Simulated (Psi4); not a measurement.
**UTPSS/def2-TZVP run of CrH4 (SMILES [H][Cr]([H])([H])[H])**

Aim: the vertical ionisation energy of CrH4 at UTPSS/def2-TZVP, from 2 runs. 

Program for the calculation: Psi4 1.11.

## Step 1: The molecule

CrH4: 5 atoms, total charge 0, spin state triplet. As SMILES, `[H][Cr]([H])([H])[H]`. The shape comes from GFN2-xTB, which is rough for such elements, and wasn't checked as a minimum.

Bond lengths: Cr1–H2 1.553 Å, Cr1–H3 1.553 Å, Cr1–H4 1.552 Å, Cr1–H5 1.553 Å. Angles: H2–Cr1–H3 109.4°, H2–Cr1–H4 109.7°, H2–Cr1–H5 109.3°, H3–Cr1–H4 109.3°, H3–Cr1–H5 109.2°, H4–Cr1–H5 109.8°.

## Step 2: Energy and forces at UTPSS/def2-TZVP

File crh4.json:

```json
{
  "schema_name": "qcschema_input",
  "schema_version": 1,
  "molecule": {
    "schema_name": "qcschema_molecule",
    "schema_version": 2,
    "symbols": ["Cr", "H", "H", "H", "H"],
    "geometry": [-0.00434637, 0.00364717, 0.0007181, 0.01834924, -0.03683076, 2.93429114, 2.75565533, 0.01840593, -0.99785098, -1.39259587, 2.40764336, -0.9452599, -1.37708122, -2.3928846, -0.99187945],
    "molecular_charge": 0,
    "molecular_multiplicity": 3,
    "fix_symmetry": "c1"
  },
  "driver": "gradient",
  "model": {
    "method": "tpss",
    "basis": "def2-TZVP"
  },
  "keywords": {
    "reference": "uks",
    "puream": true,
    "e_convergence": 1e-09,
    "d_convergence": 1e-08,
    "scf_type": "pk",
    "dft_radial_points": 99,
    "dft_spherical_points": 590,
    "maxiter": 200,
    "scf_properties": ["MULLIKEN_CHARGES", "DIPOLE", "WIBERG_LOWDIN_INDICES"]
  }
}
```

Started as:

```
$ psi4 --qcschema crh4.json -n 1 --memory 1600MB
```

stdout:

```text
Psi4 1.11 release

gradient() will perform analytic gradient computation.

   => Loading Basis Set <=

    Name: DEF2-TZVP
    Role: ORBITAL
    Keyword: BASIS

         ---------------------------------------------------------
                                   SCF
                              UKS Reference
                        1 Threads,   1525 MiB Core
         ---------------------------------------------------------

  ==> Geometry <==

    Molecular point group: c1
    Full point group: C1

    Geometry (in Bohr), charge = 0, multiplicity = 3:

[... 136 lines left out ...]
   @UKS iter SAD: -1046.38216723446999   -1.04638e+03   0.00000e+00
[... 4 lines left out ...]
   @UKS iter   5: -1046.74042829398127   -1.05730e+00   5.97078e-03 ADIIS/DIIS
[... 4 lines left out ...]
   @UKS iter  10: -1046.80185593842020   -7.68590e-05   2.41042e-05 DIIS
[... 4 lines left out ...]
   @UKS iter  15: -1046.80187437598397   -7.34644e-10   6.01845e-08 DIIS
[... 12 lines left out ...]
   @S^2 Expected:                2.000000000E+00
[... 46 lines left out ...]
  @UKS Final Energy: -1046.80187437600830
[... 7 lines left out ...]
    Empirical Dispersion Energy =           0.0000000000000000
[... 27 lines left out ...]
 Dipole Z            :          0.0026813           -0.0017709            0.0009104
[... 130 lines left out ...]
   => Molecular Quadrature <=

    Radial Scheme          =       TREUTLER
    Pruning Scheme         =           NONE
    Nuclear Scheme         =       TREUTLER

    Blocking Scheme        =         OCTREE
    BS radius alpha        =              1
    Pruning alpha          =              1
    Radial Points          =             99
    Spherical Points       =            590
    Total Points           =         280863
    Total Blocks           =           2078
    Max Points             =            256
    Max Functions          =             69
    Weights Tolerance      =       1.00E-15

  -Total Gradient:
     Atom            X                  Y                   Z
    ------   -----------------  -----------------  -----------------
       1       -0.000416817304     0.000430586637     0.000083160784
       2       -0.000075281056     0.000037138877    -0.011527810977
       3       -0.010653300406    -0.000093875544     0.003783836846
       4        0.005680835117    -0.009563457742     0.003740823383
       5        0.005463759280     0.009188916335     0.003916878160

	total time  =          3 seconds =       0.05 minutes

    Psi4 run time: 0:00:34.94
```

The result, in JSON:

```text
{
 "driver": "gradient",
 "model": {
  "method": "tpss",
  "basis": "def2-TZVP"
 },
 "success": true,
 "return_result": [-0.0004168173043650027, 0.00043058663712587913, 8.316078408862265e-05, -7.528105620532356e-05, 3.7138877376347284e-05, -0.011527810976690214, -0.010653300405623886, -9.387554378089948e-05, 0.003783836846304206, 0.005680835117341659, -0.00956345774204366, 0.003740823382706669, 0.005463759279652286, 0.009188916334891328, 0.003916878159587592],
 "properties": {
  "calcinfo_nbasis": 69,
  "calcinfo_nmo": 69,
  "calcinfo_nalpha": 15,
  "calcinfo_nbeta": 13,
  "calcinfo_natom": 5,
  "nuclear_repulsion_energy": 33.97023310131579,
  "return_energy": -1046.8018743760083,
  "return_gradient": [-0.0004168173043650027, 0.00043058663712587913, 8.316078408862265e-05, -7.528105620532356e-05, 3.7138877376347284e-05, -0.011527810976690214, -0.010653300405623886, -9.387554378089948e-05, 0.003783836846304206, 0.005680835117341659, -0.00956345774204366, 0.003740823382706669, 0.005463759279652286, 0.009188916334891328, 0.003916878159587592],
  "scf_one_electron_energy": -1505.2925116046376,
  "scf_two_electron_energy": 474.5931047770858,
  "scf_xc_energy": -50.07270064977229,
  "scf_dipole_moment": [-0.005523651453015772, 0.004704588841446696, 0.000910364145059319],
  "scf_total_energy": -1046.8018743760083,
  "scf_total_gradient": [-0.0004168173043650027, 0.00043058663712587913, 8.316078408862265e-05, -7.528105620532356e-05, 3.7138877376347284e-05, -0.011527810976690214, -0.010653300405623886, -9.387554378089948e-05, 0.003783836846304206, 0.005680835117341659, -0.00956345774204366, 0.003740823382706669, 0.005463759279652286, 0.009188916334891328, 0.003916878159587592],
  "scf_iterations": 17
 }
}
```

Run time: 36 s. Hardware: 1 thread of AMD EPYC 9R45 (Zen 5), shared host; peak memory 0.96 GiB.

## Step 3: The doublet cation: a single-point energy at UTPSS/def2-TZVP

File crh4.xyz:

```xyz
5
CrH4
Cr    -0.002300     0.001930     0.000380
H      0.009710    -0.019490     1.552760
H      1.458230     0.009740    -0.528040
H     -0.736930     1.274070    -0.500210
H     -0.728720    -1.266260    -0.524880
```

File run.py:

```python
import psi4

psi4.set_memory('1600 MB')
psi4.set_num_threads(1)
psi4.set_output_file('output.dat', False)

with open('crh4.xyz') as f:
    atoms = ''.join(f.readlines()[2:])
mol = psi4.geometry('1 2\n' + atoms + 'symmetry c1')

psi4.set_options({
    'basis': 'def2-TZVP',
    'reference': 'uks',
    'puream': True,
    'e_convergence': 1e-09,
    'd_convergence': 1e-08,
    'scf_type': 'pk',
    'dft_radial_points': 99,
    'dft_spherical_points': 590,
    'maxiter': 200,
})

e_tot = psi4.energy('tpss')
print('E =', round(e_tot, 9))
```

Started as:

```
$ python run.py
```

output.dat:

```text
Psi4 1.11 release

   => Loading Basis Set <=

    Name: DEF2-TZVP
    Role: ORBITAL
    Keyword: BASIS

         ---------------------------------------------------------
                                   SCF
                              UKS Reference
                        1 Threads,   1525 MiB Core
         ---------------------------------------------------------

  ==> Geometry <==

    Molecular point group: c1
    Full point group: C1

    Geometry (in Angstrom), charge = 1, multiplicity = 2:

[... 136 lines left out ...]
   @UKS iter SAD: -1046.38216728041175   -1.04638e+03   0.00000e+00
[... 5 lines left out ...]
   @UKS iter   6: -1046.41174426114821   -1.98606e-02   2.41287e-03 DIIS/ADIIS
[... 5 lines left out ...]
   @UKS iter  12: -1046.42252533200963   -4.17886e-05   9.27632e-05 DIIS
[... 5 lines left out ...]
   @UKS iter  18: -1046.42260670202222   -1.96962e-08   1.88899e-07 DIIS
[... 13 lines left out ...]
   @S^2 Expected:                7.500000000E-01
[... 51 lines left out ...]
    Nuclear Repulsion Energy =             33.9702330765834475
[... 5 lines left out ...]
    Total Energy =                      -1046.4226067021245399
[... 1 line left out ...]
  UHF NO Occupations:
  HONO-2 :   12  A 1.9941831
  HONO-1 :   13  A 1.9941544
  HONO-0 :   14  A 1.0000000
  LUNO+0 :   15  A 0.0058456
  LUNO+1 :   16  A 0.0058169
  LUNO+2 :   17  A 0.0025256
  LUNO+3 :   18  A 0.0006750

Computation Completed

Properties will be evaluated at   0.000000,   0.000000,   0.000000 [a0]

Properties computed using the SCF density matrix

 Multipole Moments:

 ------------------------------------------------------------------------------------
     Multipole            Electronic (a.u.)      Nuclear  (a.u.)        Total (a.u.)
 ------------------------------------------------------------------------------------

 L = 1.  Multiply by 2.5417464519 to convert [e a0] to [Debye]
 Dipole X            :         -0.0138503            0.0107660           -0.0030843
 Dipole Y            :          0.0115444           -0.0090513            0.0024930
 Dipole Z            :          0.0022371           -0.0017709            0.0004662
 Magnitude           :                                                    0.0039932

 ------------------------------------------------------------------------------------

	total time  =         40 seconds =       0.67 minutes
```

The script printed:

```text
E = -1046.422606702
```

Wall time 41 s (1 thread of AMD EPYC 9R45 (Zen 5), shared host); peak memory 0.95 GiB.

## Step 4: What came out

At UTPSS/def2-TZVP:

| quantity | value |
| --- | --- |
| triplet CrH4: total energy | -1046.80187 Eh |
| triplet CrH4: dipole moment | 0.02 D |
| triplet CrH4: HOMO energy (highest over α and β) | -6.63 eV |
| triplet CrH4: LUMO energy (lowest over α and β) | -3.60 eV |
| triplet CrH4: ⟨S²⟩ | 2.055 |
| triplet CrH4: largest force on an atom | 0.603 eV/Å |
| doublet cation: total energy | -1046.42261 Eh |
| doublet cation: HOMO energy (highest over α and β) | -14.50 eV |
| doublet cation: LUMO energy (lowest over α and β) | -13.97 eV |
| doublet cation: ⟨S²⟩ | 0.780 |
| vertical ionisation energy (to the doublet cation) | 10.320 eV |

The vertical ionisation energy comes to 10.32 eV (238 kcal/mol). The largest force (triplet CrH4) is 0.60 eV/Å: the shape isn't a stationary point for this species at this level. The negative HOMO energy of the first species, 6.63 eV, lies 3.69 eV below that difference.
